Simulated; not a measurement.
# AlClH4OSi: harmonic frequencies at the relaxed geometry in Python

At which frequencies does AlClH4OSi vibrate? Aim: harmonic frequencies at the relaxed geometry, for AlClH4OSi, run from a script. SMILES: O[SiH2][AlH][Cl].

All numbers are computed with an electronic-structure code, driven from Python. Level of theory: CAM-B3LYP/def2-SVP.

### Step 1. The system

Bond lengths: O1–Si2 1.710 Å, Si2–Al3 2.333 Å, Al3–Cl4 2.270 Å, O1–H5 0.949 Å, Si2–H6 1.471 Å, Si2–H7 1.482 Å, Al3–H8 1.615 Å. Angles: O1–Si2–Al3 107.3°, O1–Si2–H6 111.2°, O1–Si2–H7 111.2°, Al3–Si2–H6 109.3°, Al3–Si2–H7 108.7°, H6–Si2–H7 109.2°, Si2–O1–H5 106.0°, Si2–Al3–Cl4 121.2°, Si2–Al3–H8 122.2°, Cl4–Al3–H8 116.5°.

The script reads alclh4osi.xyz:

```xyz
8

O    -1.80750   -0.30480    0.64650
Si   -0.70710    0.57100   -0.32630
Al    1.30540   -0.61000   -0.33010
Cl    2.46090   -0.97130    1.59040
H    -1.49000   -0.22490    1.53720
H    -1.19990    0.69480   -1.70680
H    -0.46240    1.92400    0.22630
H     1.99280   -1.13600   -1.69300
```

### Step 2. Script

freq.py

```python
'''Vibrations and zero-point energy of AlClH4OSi.'''

import itertools

import dft as az
from ase.data import atomic_numbers, covalent_radii
import numpy as np

geometry = az.Crystal.molecule_from_extxyz('alclh4osi.xyz')

job = (
    geometry.calculation()
    .basis(gaussian='def2-SVP')
    .functional('CAM-B3LYP')
)
symbols = [site.symbol for site in geometry.cartesian_sites]
start = np.array([site.position_ang for site in geometry.cartesian_sites], dtype=float)
def progress(event):
    if event['event'] == 'relax_step':
        row = event['data']
        print(f'step {row["step"]:3d}  E = {row["lagrangian_ev"]:.6f} eV  largest force component {row["allowed_force_max_ev_ang"]:.4f} eV/A')


data = job.relax(force_tolerance=0.003).session().plan().execute(on_event=progress).report
end = np.array(data['positions_ang'])

# pairs closer than 1.2 times the sum of covalent radii, before or after
radius = [covalent_radii[atomic_numbers[s]] for s in symbols]
span = lambda where, i, j: np.linalg.norm(where[i] - where[j])
bonded = [(i, j) for i, j in itertools.combinations(range(len(symbols)), 2) if min(span(start, i, j), span(end, i, j)) < 1.2 * (radius[i] + radius[j])]
print('pair        before    after (A)')
for i, j in bonded:
    print(f'{symbols[i]}{i}-{symbols[j]}{j}'.ljust(10), f'{span(start, i, j):8.4f} {span(end, i, j):8.4f}')

# same settings at the minimum
minimum = az.Crystal.molecule()
for symbol, place in zip(symbols, end):
    minimum = minimum.atom(symbol, place.tolist())
vibrating = (
    minimum.calculation()
    .basis(gaussian='def2-SVP')
    .functional('CAM-B3LYP')
    .phonons(temperatures=(298.15, 498.15, 100))
)
vib = vibrating.run().report['vibrations']
sums = vib['harmonic_sums']
modes = [m['omega_inv_cm'] for m in sums['modes_at_gamma'] if m['rigid_motion'] == 'no']
for number, w in enumerate(modes, start=1):
    print(f'mode {number:2d} {w:9.1f} 1/cm {w / 8065.544 * 1000:8.2f} meV')
print('imaginary modes:', sum(w < 0 for w in modes), ' zero-point energy:', round(sums['zero_point_energy_ev'], 4), 'eV')
print('T (K)   F_vib (eV)   S_vib (meV/K)   C_vib (meV/K)')
for row in zip(sums['temperatures_k'], sums['vibrational_free_energy_ev'], vib['entropy_ev_per_k'], vib['heat_capacity_ev_per_k']):
    print(f'{row[0]:6.1f} {row[1]:11.4f} {1000 * row[2]:13.4f} {1000 * row[3]:15.4f}')
```

### Step 3. The input behind the calls

The engine receives this input (first run):

```yaml
crystal:
  periodic: [false, false, false]
  atoms:
    - { symbol: O, position_ang: [-1.8075, -0.3048, 0.6465] }
    - { symbol: Si, position_ang: [-0.7071, 0.571, -0.3263] }
    - { symbol: Al, position_ang: [1.3054, -0.61, -0.3301] }
    - { symbol: Cl, position_ang: [2.4609, -0.9713, 1.5904] }
    - { symbol: H, position_ang: [-1.49, -0.2249, 1.5372] }
    - { symbol: H, position_ang: [-1.1999, 0.6948, -1.7068] }
    - { symbol: H, position_ang: [-0.4624, 1.924, 0.2263] }
    - { symbol: H, position_ang: [1.9928, -1.136, -1.693] }
basis:
  gaussian:
    orbitals: def2-SVP
hamiltonian:
  xc: cam_b3lyp
relax:
  f_tol: 0.003
```

### Step 4. The run

Command:

```sh
$ python freq.py
```

The log of the run:

```text
step   1  E = -29101.128295 eV  largest force component 2.1929 eV/A
step   2  E = -29101.431785 eV  largest force component 0.8401 eV/A
step   3  E = -29101.466640 eV  largest force component 0.5688 eV/A
step   4  E = -29101.477762 eV  largest force component 0.4615 eV/A
step   5  E = -29101.495170 eV  largest force component 0.1165 eV/A
step   6  E = -29101.499595 eV  largest force component 0.1049 eV/A
step   7  E = -29101.505779 eV  largest force component 0.1324 eV/A
step   8  E = -29101.509622 eV  largest force component 0.2333 eV/A
step   9  E = -29101.514910 eV  largest force component 0.1633 eV/A
step  10  E = -29101.518689 eV  largest force component 0.1791 eV/A
step  11  E = -29101.522670 eV  largest force component 0.0695 eV/A
step  12  E = -29101.524210 eV  largest force component 0.1487 eV/A
step  13  E = -29101.525056 eV  largest force component 0.1372 eV/A
step  14  E = -29101.525859 eV  largest force component 0.1098 eV/A
step  15  E = -29101.526387 eV  largest force component 0.1012 eV/A
step  16  E = -29101.526653 eV  largest force component 0.0615 eV/A
step  17  E = -29101.526810 eV  largest force component 0.0360 eV/A
step  18  E = -29101.527059 eV  largest force component 0.0174 eV/A
step  19  E = -29101.527104 eV  largest force component 0.0055 eV/A
step  20  E = -29101.527109 eV  largest force component 0.0027 eV/A
step  21  E = -29101.527112 eV  largest force component 0.0011 eV/A
pair        before    after (A)
O0-Si1       1.7100   1.6712
O0-H4        0.9490   0.9637
Si1-Al2      2.3334   2.4489
Si1-H5       1.4710   1.4883
Si1-H6       1.4818   1.4962
Al2-Cl3      2.2703   2.1197
Al2-H7       1.6145   1.5763
mode  1      42.2 1/cm     5.24 meV
mode  2      60.5 1/cm     7.50 meV
mode  3     226.3 1/cm    28.06 meV
mode  4     247.7 1/cm    30.71 meV
mode  5     365.0 1/cm    45.26 meV
mode  6     379.9 1/cm    47.10 meV
mode  7     514.1 1/cm    63.74 meV
mode  8     530.3 1/cm    65.74 meV
mode  9     660.6 1/cm    81.91 meV
mode 10     743.5 1/cm    92.18 meV
mode 11     803.5 1/cm    99.62 meV
mode 12     881.9 1/cm   109.35 meV
mode 13     922.0 1/cm   114.31 meV
mode 14     971.8 1/cm   120.48 meV
mode 15    1978.3 1/cm   245.27 meV
mode 16    2199.9 1/cm   272.76 meV
mode 17    2247.5 1/cm   278.65 meV
mode 18    3895.6 1/cm   482.99 meV
imaginary modes: 0  zero-point energy: 1.0954 eV
T (K)   F_vib (eV)   S_vib (meV/K)   C_vib (meV/K)
 298.1      0.9801        0.7720          0.7245
 398.1      0.8911        1.0038          0.8767
 498.1      0.7801        1.2126          0.9855
```

Wall time 3.6 min (1 thread of Arm Neoverse V1, shared host); peak memory 0.3 GiB.

### Step 5. What changed from run to run

The engine's inputs for the other runs:

Run 2, against run 1:

```diff
@@ -4,8 +4,8 @@
-    - { symbol: O, position_ang: [-1.8075, -0.3048, 0.6465] }
-    - { symbol: Si, position_ang: [-0.7071, 0.571, -0.3263] }
-    - { symbol: Al, position_ang: [1.3054, -0.61, -0.3301] }
-    - { symbol: Cl, position_ang: [2.4609, -0.9713, 1.5904] }
-    - { symbol: H, position_ang: [-1.49, -0.2249, 1.5372] }
-    - { symbol: H, position_ang: [-1.1999, 0.6948, -1.7068] }
-    - { symbol: H, position_ang: [-0.4624, 1.924, 0.2263] }
-    - { symbol: H, position_ang: [1.9928, -1.136, -1.693] }
+    - { symbol: O, position_ang: [-1.626422938065437, 0.011523708969697679, 0.924538080468054] }
+    - { symbol: Si, position_ang: [-0.7451180413226501, 0.6151001781162144, -0.3607649465107609] }
+    - { symbol: Al, position_ang: [1.3939564331482401, -0.5765751714721634, -0.3968661418957872] }
+    - { symbol: Cl, position_ang: [1.7665480525803483, -1.5584822849395392, 1.4444177002859937] }
+    - { symbol: H, position_ang: [-1.120342871702936, -0.3183430303898228, 1.675452689761761] }
+    - { symbol: H, position_ang: [-1.5529210408211178, 0.4032330427504056, -1.592657618661089] }
+    - { symbol: H, position_ang: [-0.5286577560018089, 2.091047628588752, -0.24487143771339184] }
+    - { symbol: H, position_ang: [2.5051581621853614, -0.7247040716235447, -1.5050483257347802] }
@@ -17,2 +17,5 @@
-relax:
-  f_tol: 0.003
+phonons:
+  temperatures:
+    t_min: 298.15
+    t_max: 498.15
+    t_step: 100.0
```

### Step 6. What each run gave

One row for each of the 2 runs:

```csv
run,kind of run,energy from run 1 (eV),SCF cycles in all,CPU time (s)
1,relaxation,0.0000,138,88
2,phonons,0.0000,286,130
```

### Step 7. How the relaxation of run 1 went

Step by step:

| step | energy from step 1 (eV) | largest force component (eV/Å) |
| --- | --- | --- |
| 1 | 0.0000 | 2.1929 |
| 2 | -0.3035 | 0.8401 |
| 3 | -0.3383 | 0.5688 |
| 4 | -0.3495 | 0.4615 |
| 5 | -0.3669 | 0.1165 |
| 6 | -0.3713 | 0.1049 |
| 7 | -0.3775 | 0.1324 |
| 8 | -0.3813 | 0.2333 |
| 9 | -0.3866 | 0.1633 |
| 10 | -0.3904 | 0.1791 |
| 11 | -0.3944 | 0.0695 |
| 12 | -0.3959 | 0.1487 |
| 13 | -0.3968 | 0.1372 |
| 14 | -0.3976 | 0.1098 |
| 15 | -0.3981 | 0.1012 |
| 16 | -0.3984 | 0.0615 |
| 17 | -0.3985 | 0.0360 |
| 18 | -0.3988 | 0.0174 |
| 19 | -0.3988 | 0.0055 |
| 20 | -0.3988 | 0.0027 |
| 21 | -0.3988 | 0.0011 |

Step 1 is the start.

Before: Bond lengths: O1–Si2 1.710 Å, Si2–Al3 2.333 Å, Al3–Cl4 2.270 Å, O1–H5 0.949 Å, Si2–H6 1.471 Å, Si2–H7 1.482 Å, Al3–H8 1.615 Å. Angles: O1–Si2–Al3 107.3°, O1–Si2–H6 111.2°, O1–Si2–H7 111.2°, Al3–Si2–H6 109.3°, Al3–Si2–H7 108.7°, H6–Si2–H7 109.2°, Si2–O1–H5 106.0°, Si2–Al3–Cl4 121.2°, Si2–Al3–H8 122.2°, Cl4–Al3–H8 116.5°.

After: Bond lengths: O1–Si2 1.671 Å, Si2–Al3 2.449 Å, Al3–Cl4 2.120 Å, O1–H5 0.964 Å, Si2–H6 1.488 Å, Si2–H7 1.496 Å, Al3–H8 1.576 Å. Angles: O1–Si2–Al3 107.2°, O1–Si2–H6 107.4°, O1–Si2–H7 111.9°, Al3–Si2–H6 113.1°, Al3–Si2–H7 110.8°, H6–Si2–H7 106.4°, Si2–O1–H5 116.5°, Si2–Al3–Cl4 111.5°, Si2–Al3–H8 132.2°, Cl4–Al3–H8 116.3°.

### Step 8. Harmonic frequencies

Frequencies (cm⁻¹; negative: imaginary): 42, 61, 226, 248, 365, 380, 514, 530, 661, 743, 803, 882, 922, 972, 1978, 2200, 2247, 3896.

### Step 9. Results

| quantity | value |
| --- | --- |
| runs compared | 2 |
| moves of the relaxation of run 1 | 20 |
| energy gained in run 1 | 0.399 eV |
| last largest force component of run 1 | 0.0011 eV/Å |
| highest frequency | 3896 cm⁻¹ |
| imaginary modes | 0 |
| zero-point energy | 1.095 eV |

**Reading.** Run 1: The relaxation took 20 moves; the largest shift is 0.921 Å, of atom 4 (Cl). So large a move can change the bonding: the results belong to the relaxed structure. All frequencies are real, so the geometry is a minimum. The values are harmonic; measured fundamentals also hold anharmonic shifts, mostly downward for stretches. The frequencies are harmonic and unscaled, in a modest basis.
